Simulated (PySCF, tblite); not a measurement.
# C3H10Si: bond homolysis, EPR parameters, part 2 of 4

tblite 0.8.0 and PySCF 2.14.0. Atoms count from 0. The steps go on from the part before.

## 12. Relaxing the molecule at PBE0-D3(BJ)/def2-SVP

This step treats C3H9Si radical, labelled `[CH2][C@@H](C)[SiH3]` (the label fixes atoms and charge, not where charge and spin sit).

The job: settings as JSON, then the geometry in Å.

```
{"job": {"xc": "PBE0", "basis": "def2-SVP", "d3": "d3bj", "grid": 1, "kind": "geom"}, "charge": 0, "multiplicity": 2}
C     -0.288258     1.224497    -0.735941
C     -0.203524     0.145266     0.234066
C     -1.073235    -1.060139    -0.094709
Si     1.684798    -0.310275     0.180674
H     -0.493897     1.013572    -1.767450
H     -0.120768     2.243829    -0.448973
H     -0.427462     0.503188     1.242143
H     -2.127636    -0.790541    -0.037923
H     -0.869209    -1.415002    -1.102409
H     -0.890407    -1.875656     0.601897
H      1.981935    -1.393036     1.127161
H      2.438432     0.885098     0.551750
H      1.992524    -0.753411    -1.176978
```

The program printed:

```text
step   0  E = -408.71421165  max force = 0.022530
step   1  E = -408.71742650  max force = 0.005856
step   2  E = -408.71752197  max force = 0.006228
step   3  E = -408.71794835  max force = 0.000699
step   4  E = -408.71795786  max force = 0.000200
optimisation converged
```

It took 48 s on 1 thread of Arm Neoverse N1, shared host.

Along the way:

```tsv
step	energy from step 0 (eV)	largest force component (eV/Å)
0	0.0000	1.1585
1	-0.0875	0.3011
2	-0.0901	0.3203
3	-0.1017	0.0359
4	-0.1019	0.0103
```

Distances of close pairs at the start and the end, largest changes first:

```tsv
bond	before (Å)	after (Å)	change (Å)
Si3–H12	1.461	1.495	+0.035
Si3–H11	1.461	1.494	+0.033
Si3–H10	1.469	1.500	+0.031
C1–Si3	1.943	1.913	-0.030
C0–C1	1.454	1.479	+0.025
C0–H4	1.073	1.094	+0.021
C0–H5	1.072	1.092	+0.020
C2–H8	1.088	1.102	+0.015
```

The next job starts from the end point, and lists it.

```tsv
at the end point	value
point group (found at 0.08 Å tolerance)	C1
rotational constants (GHz, main isotopes)	7.644, 4.306, 3.115
dipole moment (D)	0.57
⟨S²⟩	0.755
```

## 13. Single point (C3H9Si radical, [CH2][C@@H](C)[SiH3]): M06-2X/def2-TZVP

Geometry: PBE0-D3(BJ)/def2-SVP.

The job: settings as JSON, then the geometry in Å.

```
{"job": {"kind": "sp", "xc": "M06-2X", "basis": "def2-TZVP", "grid": 3}, "charge": 0, "multiplicity": 2}
C     -0.380034     1.265931    -0.738685
C     -0.192911     0.145911     0.208860
C     -1.049463    -1.081365    -0.104955
Si     1.667839    -0.299951     0.203147
H     -0.580523     1.062738    -1.794544
H     -0.151645     2.294373    -0.449899
H     -0.394669     0.489586     1.240965
H     -2.121626    -0.830655    -0.069140
H     -0.835684    -1.466654    -1.115361
H     -0.869395    -1.900372     0.608264
H      1.963316    -1.394323     1.185441
H      2.486932     0.897501     0.561839
H      2.059912    -0.766557    -1.162522
```

The program printed:

```text
coarse grid: 44200 points
cycle   1  E = -409.0955764311  dE =  1.207e-01  |g| = 1.767e-01  |ddm| = 1.694e+00
cycle   2  E = -409.1096387186  dE = -1.406e-02  |g| = 1.198e-01  |ddm| = 2.475e-01
cycle   3  E = -409.1170678237  dE = -7.429e-03  |g| = 3.363e-02  |ddm| = 1.233e-01
cycle   4  E = -409.1180023841  dE = -9.346e-04  |g| = 9.606e-03  |ddm| = 4.482e-02
cycle   5  E = -409.1181023187  dE = -9.993e-05  |g| = 5.320e-03  |ddm| = 1.494e-02
cycle   6  E = -409.1181354679  dE = -3.315e-05  |g| = 1.691e-03  |ddm| = 9.820e-03
cycle   7  E = -409.1181387161  dE = -3.248e-06  |g| = 3.886e-04  |ddm| = 2.933e-03
final grid: 149808 points
cycle   8  E = -409.1184979221  dE = -8.996e-06  |g| = 1.212e-03  |ddm| = 9.539e-03
cycle   9  E = -409.1184982638  dE = -3.417e-07  |g| = 7.768e-04  |ddm| = 1.737e-03
cycle  10  E = -409.1184985097  dE = -2.458e-07  |g| = 2.018e-04  |ddm| = 6.251e-04
cycle  11  E = -409.1184985340  dE = -2.429e-08  |g| = 5.923e-05  |ddm| = 2.054e-04
cycle  12  E = -409.1184985374  dE = -3.470e-09  |g| = 1.703e-05  |ddm| = 1.288e-04
converged SCF energy = -409.1184985374
```

It took 59 s on 1 thread of Arm Neoverse N1, shared host; peak memory 0.85 GiB.

## 14. Geometry optimisation with GFN2-xTB

This step treats C₃H₇ radical, labelled `C[CH]C` (the label fixes atoms and charge, not where charge and spin sit).

The job: settings as JSON, then the geometry in Å.

```
{"job": {"kind": "relax", "xc": "GFN2-xTB", "basis": "xTB"}, "charge": 0, "multiplicity": 2}
C     -0.521500     1.306200    -0.714700
C     -0.225400     0.153800     0.199500
C     -1.057800    -1.088400    -0.077800
H     -1.608700     1.595000    -0.673200
H     -0.325900     1.052700    -1.749100
H      0.033000     2.212400    -0.471400
H     -0.414100     0.468800     1.252000
H     -2.137300    -0.828100    -0.006300
H     -0.883800    -1.461600    -1.103400
H     -0.887300    -1.913000     0.621200
```

The program printed:

```text
step      E/eV     max force
  0    -269.27122    2.490
  1    -269.37221    1.571
  2    -269.45224    0.608
  3    -269.47214    0.460
  4    -269.49718    0.566
  5    -269.52066    0.509
  6    -269.54335    0.445
  7    -269.56134    0.361
  8    -269.57643    0.315
  9    -269.58626    0.279
 10    -269.59227    0.200
 11    -269.59628    0.172
 12    -269.59986    0.167
 13    -269.60204    0.100
 14    -269.60274    0.059
 15    -269.60303    0.051
 16    -269.60334    0.063
 17    -269.60358    0.055
 18    -269.60371    0.031
 19    -269.60378    0.026
 20    -269.60386    0.032
 21    -269.60400    0.049
 22    -269.60417    0.046
 23    -269.60431    0.029
 24    -269.60439    0.027
 25    -269.60445    0.023
 26    -269.60451    0.030
 27    -269.60455    0.018
 28    -269.60457    0.013
 29    -269.60458    0.014
 30    -269.60460    0.020
 31    -269.60463    0.030
 32    -269.60468    0.030
 33    -269.60473    0.021
 34    -269.60479    0.025
 35    -269.60489    0.037
 36    -269.60505    0.051
 37    -269.60532    0.070
 38    -269.60575    0.072
 39    -269.60631    0.075
 40    -269.60693    0.077
 41    -269.60753    0.071
 42    -269.60807    0.079
 43    -269.60815    0.066
 44    -269.60859    0.038
 45    -269.60869    0.021
 46    -269.60876    0.023
 47    -269.60882    0.017
 48    -269.60888    0.020
 49    -269.60892    0.014
 50    -269.60893    0.010
 51    -269.60894    0.006
```

Relaxation path: (not every step is listed)

```tsv
step	energy from step 0 (eV)	largest force (eV/Å)
0	0.0000	2.4900
1	-0.1010	1.5712
2	-0.1810	0.6082
3	-0.2009	0.4600
4	-0.2260	0.5663
5	-0.2494	0.5089
6	-0.2721	0.4448
7	-0.2901	0.3610
8	-0.3052	0.3149
11	-0.3251	0.1718
14	-0.3315	0.0586
17	-0.3324	0.0554
20	-0.3326	0.0322
23	-0.3331	0.0287
26	-0.3333	0.0305
29	-0.3334	0.0143
32	-0.3335	0.0304
35	-0.3337	0.0367
38	-0.3345	0.0717
41	-0.3363	0.0711
44	-0.3374	0.0379
46	-0.3375	0.0228
47	-0.3376	0.0167
48	-0.3377	0.0199
49	-0.3377	0.0142
50	-0.3377	0.0102
51	-0.3377	0.0064
```

Close pairs (by a distance rule), those that changed most:

```tsv
bond	before (Å)	after (Å)	change (Å)
C1–C2	1.521	1.478	-0.043
C1–H6	1.115	1.077	-0.038
C0–H3	1.126	1.099	-0.027
C0–C1	1.500	1.478	-0.023
C2–H8	1.105	1.089	-0.016
C2–H7	1.113	1.099	-0.014
C0–H4	1.083	1.089	+0.007
C2–H9	1.094	1.090	-0.004
```

The next job starts from the end point, and lists it.

## 15. Vibrational analysis with GFN2-xTB

The job: settings as JSON, then the geometry in Å.

```
{"job": {"kind": "ir", "xc": "GFN2-xTB", "basis": "xTB"}, "charge": 0, "multiplicity": 2}
C     -0.547526     1.338465    -0.729080
C     -0.596972     0.246402     0.265336
C     -1.094370    -1.101609    -0.080615
H     -1.485991     1.909793    -0.750914
H     -0.386703     0.945396    -1.732217
H      0.245513     2.048425    -0.492824
H     -0.455530     0.491253     1.304331
H     -2.178979    -1.185115     0.076001
H     -0.900543    -1.331726    -1.127738
H     -0.627778    -1.863527     0.544532
```

The program printed:

```text
mode    cm-1     km/mol
  1      60.6      0.22
  2      78.3      1.75
  3     387.9      5.89
  4     421.4     19.10
  5     940.7      1.59
  6     946.8      2.58
  7     956.8      0.00
  8    1028.5      3.19
  9    1167.9     10.82
 10    1181.2      4.18
 11    1343.6     35.39
 12    1393.3      9.03
 13    1405.6      2.19
 14    1465.3      0.03
 15    1475.0      6.41
 16    1481.6      0.71
 17    1484.5      3.87
 18    2855.5     19.22
 19    2860.9     62.33
 20    2991.5     35.83
 21    2993.0     32.02
 22    3005.6      1.86
 23    3010.0     65.83
 24    3105.6     64.27
ZPE 227.538  H(298)-E 243.890  G(298)-E 156.125 kJ/mol  S 294.36 J/(mol K)
```

Which atoms move in the most intense modes:

```tsv
cm⁻¹	km/mol	atoms
421	19.1	H6 57 %, C1 21 %
1344	35.4	C1 46 %, H6 25 %
2856	19.2	H7 54 %, H3 37 %
2861	62.3	H3 54 %, H7 37 %
2992	35.8	H9 90 %
2993	32.0	H5 90 %
3010	65.8	H4 59 %, H8 30 %
3106	64.3	H6 92 %
```

## 16. Geometry optimisation at PBE0-D3(BJ)/def2-SVP

This step treats C3H7 radical, labelled `C[CH]C` (the label fixes atoms and charge, not where charge and spin sit).

The job, as its differences from that of step 15:

```diff
@@ -1,2 +1,2 @@
-{"job": {"kind": "ir", "xc": "GFN2-xTB", "basis": "xTB"}, "charge": 0, "multiplicity": 2}
+{"job": {"xc": "PBE0", "basis": "def2-SVP", "d3": "d3bj", "grid": 1, "kind": "geom"}, "charge": 0, "multiplicity": 2}
 C     -0.547526     1.338465    -0.729080
```

The program printed:

```text
step   0  E = -118.24344860  max force = 0.012981
step   1  E = -118.24461034  max force = 0.002930
step   2  E = -118.24469054  max force = 0.000510
step   3  E = -118.24476156  max force = 0.001378
step   4  E = -118.24477399  max force = 0.000521
step   5  E = -118.24477761  max force = 0.000123
optimisation converged
```

It took 23 s on 1 thread of Arm Neoverse N1, shared host.

The steps of the relaxation:

```tsv
step	energy from step 0 (eV)	largest force component (eV/Å)
0	0.0000	0.6675
1	-0.0316	0.1507
2	-0.0338	0.0262
3	-0.0357	0.0709
4	-0.0361	0.0268
5	-0.0362	0.0063
```

Close pairs (by a distance rule), those that changed most:

```tsv
bond	before (Å)	after (Å)	change (Å)
C1–H6	1.077	1.095	+0.018
C0–H4	1.089	1.104	+0.015
C2–H8	1.089	1.104	+0.015
C0–H3	1.099	1.111	+0.012
C2–H7	1.099	1.111	+0.012
C0–H5	1.090	1.100	+0.010
C2–H9	1.090	1.100	+0.010
C0–C1	1.478	1.484	+0.007
```

The end geometry stands in the next job.

```tsv
at the end point	value
point group (found at 0.08 Å tolerance)	Cs
rotational constants (GHz, main isotopes)	37.378, 8.348, 7.465
dipole moment (D)	0.26
⟨S²⟩	0.755
```

## 17. Single point (C3H7 radical): M06-2X/def2-TZVP

Geometry: PBE0-D3(BJ)/def2-SVP.

The job: settings as JSON, then the geometry in Å.

```
{"job": {"kind": "sp", "xc": "M06-2X", "basis": "def2-TZVP", "grid": 3}, "charge": 0, "multiplicity": 2}
C     -0.563111     1.349846    -0.709429
C     -0.494214     0.212803     0.242443
C     -1.111161    -1.098289    -0.080339
H     -1.580365     1.793139    -0.755805
H     -0.324260     1.033228    -1.740141
H      0.124308     2.164153    -0.435042
H     -0.204299     0.414316     1.278884
H     -2.219702    -1.062190    -0.022867
H     -0.872248    -1.418166    -1.110032
H     -0.784620    -1.892388     0.607910
```

The program printed:

```text
coarse grid: 32848 points
cycle   1  E = -118.4251291919  dE =  1.296e-01  |g| = 1.721e-01  |ddm| = 1.453e+00
cycle   2  E = -118.4370409047  dE = -1.191e-02  |g| = 1.203e-01  |ddm| = 2.253e-01
cycle   3  E = -118.4446501725  dE = -7.609e-03  |g| = 2.511e-02  |ddm| = 1.074e-01
cycle   4  E = -118.4452046421  dE = -5.545e-04  |g| = 6.281e-03  |ddm| = 3.271e-02
cycle   5  E = -118.4452489563  dE = -4.431e-05  |g| = 3.334e-03  |ddm| = 1.127e-02
cycle   6  E = -118.4452579077  dE = -8.951e-06  |g| = 8.359e-04  |ddm| = 3.945e-03
final grid: 111016 points
cycle   7  E = -118.4461051000  dE = -5.880e-06  |g| = 7.298e-04  |ddm| = 7.781e-03
cycle   8  E = -118.4461053346  dE = -2.347e-07  |g| = 5.341e-04  |ddm| = 1.230e-03
cycle   9  E = -118.4461054799  dE = -1.453e-07  |g| = 1.064e-04  |ddm| = 4.579e-04
cycle  10  E = -118.4461054923  dE = -1.237e-08  |g| = 3.762e-05  |ddm| = 2.362e-04
cycle  11  E = -118.4461054937  dE = -1.402e-09  |g| = 1.157e-05  |ddm| = 6.560e-05
converged SCF energy = -118.4461054937
```

Run time: 26 s. Hardware: 1 thread of Arm Neoverse N1, shared host; peak memory 0.73 GiB.

## 18. Relaxing the molecule with GFN2-xTB

This step treats C2H7Si radical, labelled `C[CH][SiH3]` (the label fixes atoms and charge, not where charge and spin sit).

The job: settings as JSON, then the geometry in Å.

```
{"job": {"kind": "relax", "xc": "GFN2-xTB", "basis": "xTB"}, "charge": 0, "multiplicity": 2}
C     -0.198400     0.139000     0.217200
C     -1.086000    -1.072100    -0.104000
Si     1.648600    -0.290500     0.176300
H     -0.417100     0.477600     1.242400
H     -2.152000    -0.840900     0.000000
H     -0.903800    -1.456500    -1.111000
H     -0.877600    -1.904500     0.604900
H      1.956900    -1.370900     1.146900
H      2.470800     0.906200     0.518500
H      2.004800    -0.744600    -1.195200
```

The program printed:

```text
step      E/eV     max force
  0    -257.94273    2.441
  1    -258.04745    1.791
  2    -258.17837    0.668
  3    -258.20214    0.445
  4    -258.23595    0.539
  5    -258.25453    0.534
  6    -258.27830    0.565
  7    -258.29991    0.400
  8    -258.31761    0.363
  9    -258.33207    0.303
 10    -258.34250    0.301
 11    -258.35157    0.279
 12    -258.35890    0.211
 13    -258.36295    0.212
 14    -258.36619    0.247
 15    -258.36903    0.187
 16    -258.37123    0.153
 17    -258.37268    0.112
 18    -258.37384    0.108
 19    -258.37501    0.096
 20    -258.37599    0.070
 21    -258.37646    0.065
 22    -258.37677    0.063
 23    -258.37716    0.062
 24    -258.37766    0.066
 25    -258.37805    0.053
 26    -258.37823    0.028
 27    -258.37831    0.028
 28    -258.37840    0.032
 29    -258.37855    0.037
 30    -258.37873    0.051
 31    -258.37893    0.050
 32    -258.37911    0.040
 33    -258.37931    0.050
 34    -258.37957    0.058
 35    -258.37984    0.051
 36    -258.38006    0.035
 37    -258.38025    0.039
 38    -258.38046    0.041
 39    -258.38068    0.041
 40    -258.38086    0.033
 41    -258.38098    0.031
 42    -258.38110    0.034
 43    -258.38126    0.044
 44    -258.38149    0.047
 45    -258.38178    0.054
 46    -258.38219    0.064
 47    -258.38290    0.093
 48    -258.38432    0.145
 49    -258.38647    0.218
 50    -258.38885    0.173
 51    -258.36299    0.952
 52    -258.39203    0.149
 53    -258.39338    0.114
 54    -258.39431    0.267
 55    -258.39661    0.065
 56    -258.39711    0.070
 57    -258.39762    0.085
 58    -258.39787    0.067
 59    -258.39854    0.041
 60    -258.39915    0.046
 61    -258.39976    0.075
 62    -258.39993    0.044
 63    -258.40007    0.017
 64    -258.40010    0.015
 65    -258.40013    0.012
 66    -258.40016    0.012
 67    -258.40020    0.009
```

Relaxation path: (not every step is listed)

```tsv
step	energy from step 0 (eV)	largest force (eV/Å)
0	0.0000	2.4410
1	-0.1047	1.7914
2	-0.2356	0.6683
3	-0.2594	0.4447
4	-0.2932	0.5391
5	-0.3118	0.5344
6	-0.3356	0.5648
7	-0.3572	0.3999
8	-0.3749	0.3628
13	-0.4202	0.2123
18	-0.4311	0.1082
23	-0.4344	0.0619
28	-0.4357	0.0318
33	-0.4366	0.0502
38	-0.4377	0.0411
43	-0.4385	0.0437
48	-0.4416	0.1445
53	-0.4506	0.1136
58	-0.4551	0.0670
62	-0.4572	0.0439
63	-0.4573	0.0173
64	-0.4574	0.0149
65	-0.4574	0.0124
66	-0.4574	0.0124
67	-0.4575	0.0089
```

Distances of close pairs at the start and the end, largest changes first:

```tsv
bond	before (Å)	after (Å)	change (Å)
C0–C1	1.536	1.478	-0.058
C0–Si2	1.897	1.847	-0.050
Si2–H8	1.492	1.464	-0.028
Si2–H9	1.488	1.468	-0.020
C0–H3	1.102	1.081	-0.020
C1–H6	1.113	1.095	-0.018
Si2–H7	1.485	1.473	-0.012
C1–H5	1.093	1.087	-0.006
```

The next job starts from the end point, and lists it.

## 19. Harmonic vibrations with GFN2-xTB

The job: settings as JSON, then the geometry in Å.

```
{"job": {"kind": "ir", "xc": "GFN2-xTB", "basis": "xTB"}, "charge": 0, "multiplicity": 2}
C     -0.099008    -0.223959     0.543671
C     -1.109449    -1.122514    -0.052808
Si     1.706937    -0.285526     0.161056
H     -0.482314     0.463478     1.285075
H     -1.936258    -0.549436    -0.482402
H     -0.679625    -1.752498    -0.827497
H     -1.553613    -1.767589     0.712878
H      2.391216    -1.367389     0.889734
H      2.313984     0.992252     0.537900
H      1.894393    -0.544114    -1.271435
```

The program printed:

```text
mode    cm-1     km/mol
  1      33.8      0.87
  2     104.9      3.06
  3     267.7      0.14
  4     478.3      0.88
  5     523.2     87.74
  6     550.1     79.62
  7     744.3     18.39
  8     776.7    183.81
  9     806.4    349.84
 10     818.1    236.46
 11     947.6      1.61
 12    1000.2      7.27
 13    1162.7      1.23
 14    1300.6      4.11
 15    1386.0      7.58
 16    1463.2      2.71
 17    1480.2      8.54
 18    2161.3    348.07
 19    2219.1    283.21
 20    2251.0    316.53
 21    2911.4     22.08
 22    2948.9     27.61
 23    3035.7     12.10
 24    3054.6     59.08
ZPE 193.950  H(298)-E 212.158  G(298)-E 118.533 kJ/mol  S 314.02 J/(mol K)
```

Which atoms move in the most intense modes:

```tsv
cm⁻¹	km/mol	atoms
523	87.7	H7 43 %, H9 22 %, C0 14 %
550	79.6	H8 47 %, H9 23 %, Si2 13 %
777	183.8	H8 51 %, H9 29 %
806	349.8	H8 37 %, H7 35 %, Si2 13 %, H9 12 %
818	236.5	H7 47 %, H9 45 %
2161	348.1	H7 91 %
2219	283.2	H9 92 %
2251	316.5	H8 96 %
```

## 20. Geometry optimisation at PBE0-D3(BJ)/def2-SVP

This step treats C2H7Si radical, labelled `C[CH][SiH3]` (the label fixes atoms and charge, not where charge and spin sit).

The job, as its differences from that of step 19:

```diff
@@ -1,2 +1,2 @@
-{"job": {"kind": "ir", "xc": "GFN2-xTB", "basis": "xTB"}, "charge": 0, "multiplicity": 2}
+{"job": {"xc": "PBE0", "basis": "def2-SVP", "d3": "d3bj", "grid": 1, "kind": "geom"}, "charge": 0, "multiplicity": 2}
 C     -0.099008    -0.223959     0.543671
```

The program printed:

```text
step   0  E = -369.48131409  max force = 0.011033
step   1  E = -369.48310406  max force = 0.002404
step   2  E = -369.48313254  max force = 0.000317
step   3  E = -369.48313463  max force = 0.000109
optimisation converged
```

Run time: 19 s. Hardware: 1 thread of Arm Neoverse N1, shared host.

Relaxation path:

```tsv
step	energy from step 0 (eV)	largest force component (eV/Å)
0	0.0000	0.5673
1	-0.0487	0.1236
2	-0.0495	0.0163
3	-0.0495	0.0056
```

Distances of close pairs at the start and the end, largest changes first:

```tsv
bond	before (Å)	after (Å)	change (Å)
Si2–H8	1.464	1.495	+0.031
Si2–H9	1.468	1.498	+0.031
Si2–H7	1.473	1.502	+0.029
C0–H3	1.081	1.098	+0.016
C1–H5	1.087	1.101	+0.014
C1–H6	1.095	1.107	+0.011
C1–H4	1.094	1.105	+0.011
C0–C1	1.478	1.489	+0.011
```

The final coordinates are the input of the step that follows.

```tsv
at the end point	value
point group (found at 0.08 Å tolerance)	C1
rotational constants (GHz, main isotopes)	29.829, 4.653, 4.334
dipole moment (D)	1.09
⟨S²⟩	0.755
```

## 21. Single point (C2H7Si radical): M06-2X/def2-TZVP

Geometry: PBE0-D3(BJ)/def2-SVP.

The job: settings as JSON, then the geometry in Å.

```
{"job": {"kind": "sp", "xc": "M06-2X", "basis": "def2-TZVP", "grid": 3}, "charge": 0, "multiplicity": 2}
C     -0.106404    -0.220685     0.539129
C     -1.122335    -1.133376    -0.053599
Si     1.707721    -0.271195     0.168171
H     -0.475796     0.489411     1.290198
H     -1.967649    -0.569448    -0.488651
H     -0.711276    -1.780028    -0.843893
H     -1.567180    -1.793703     0.715207
H      2.406710    -1.374262     0.910407
H      2.356300     1.019522     0.553245
H      1.928859    -0.523952    -1.291988
```

The program printed:

```text
coarse grid: 34080 points
cycle   1  E = -369.7989557086  dE = -4.050e-02  |g| = 1.497e-01  |ddm| = 1.478e+00
cycle   2  E = -369.8108801756  dE = -1.192e-02  |g| = 9.311e-02  |ddm| = 1.923e-01
cycle   3  E = -369.8153525359  dE = -4.472e-03  |g| = 3.084e-02  |ddm| = 8.356e-02
cycle   4  E = -369.8160911671  dE = -7.386e-04  |g| = 6.919e-03  |ddm| = 3.025e-02
cycle   5  E = -369.8161447373  dE = -5.357e-05  |g| = 2.830e-03  |ddm| = 1.038e-02
cycle   6  E = -369.8161535152  dE = -8.778e-06  |g| = 1.276e-03  |ddm| = 4.335e-03
final grid: 116072 points
cycle   7  E = -369.8161752134  dE = -6.916e-06  |g| = 1.018e-03  |ddm| = 6.511e-03
cycle   8  E = -369.8161755961  dE = -3.826e-07  |g| = 5.858e-04  |ddm| = 1.143e-03
cycle   9  E = -369.8161757482  dE = -1.521e-07  |g| = 1.704e-04  |ddm| = 4.552e-04
cycle  10  E = -369.8161757737  dE = -2.549e-08  |g| = 7.302e-05  |ddm| = 1.966e-04
cycle  11  E = -369.8161757794  dE = -5.678e-09  |g| = 1.604e-05  |ddm| = 1.152e-04
converged SCF energy = -369.8161757794
```

Wall time 26 s (1 thread of Arm Neoverse N1, shared host); peak memory 0.73 GiB.

[end of part 2 of 4]
